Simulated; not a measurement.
**A free layer of LaN**

Computed with an electronic-structure code (DFT PBE+D3(BJ), scalar-relativistic, plane waves, PAW, unless a step's input says otherwise).

### Step 1. The structure to begin with

The structure is trigonal, space group P3m1 (No. 156). The conventional cell has a = 4.198 Å, b = 4.198 Å, c = 28.000 Å, α = 90.00°, β = 90.00°, γ = 120.00°. La (site symmetry 3m) is surrounded by 3 N at 2.44 Å. Around N (site symmetry 3m) lie 3 La at 2.44 Å.

As a file:

```xyz
2
Lattice="4.1982 0.0000 0.0000 -2.0991 3.6357 0.0000 0.0000 0.0000 28.0000" Properties=species:S:1:pos:R:3 pbc="T T T"
La    0.0000    2.4238   14.1500
N     2.0991    1.2119   13.8500
```

### Step 2. Probe: one point on a coarse mesh

Along c the cell is not periodic, so the sheet has no images above or below.

File input.yaml:

```yaml
crystal:
  lattice:
    - [4.19815, 0.0, 0.0]
    - [-2.099075, 3.6357045489, 0.0]
    - [0.0, 0.0, 28.0]
  atoms:
    - { symbol: La, position: [0.3333333333, 0.6666666667, 0.5053571429] }
    - { symbol: "N", position: [0.6666666667, 0.3333333333, 0.4946428571] }
  periodic: [true, true, false]
basis:
  ecutwfc: 420
kpoints:
  mp_grid: { grid: [6, 6, 1] }
hamiltonian:
  xc: pbe
  dispersion: d3bj
scf:
  occupations: { method: gaussian, width: 0.1 }
output:
  forces: true
  stress: true
  eigenvalues: true
```

Started as:

```bash
$ dft run input.yaml --threads 2 --pin off --max-ram 4096MiB --backend cpu --events-out ev --progress --plain --runs-dir out
```

**Question.** How long does this run take on 2 threads of Arm Neoverse V2, shared host, and how much memory does it need?

About 2.2 s, with a peak of 0.49 GiB.
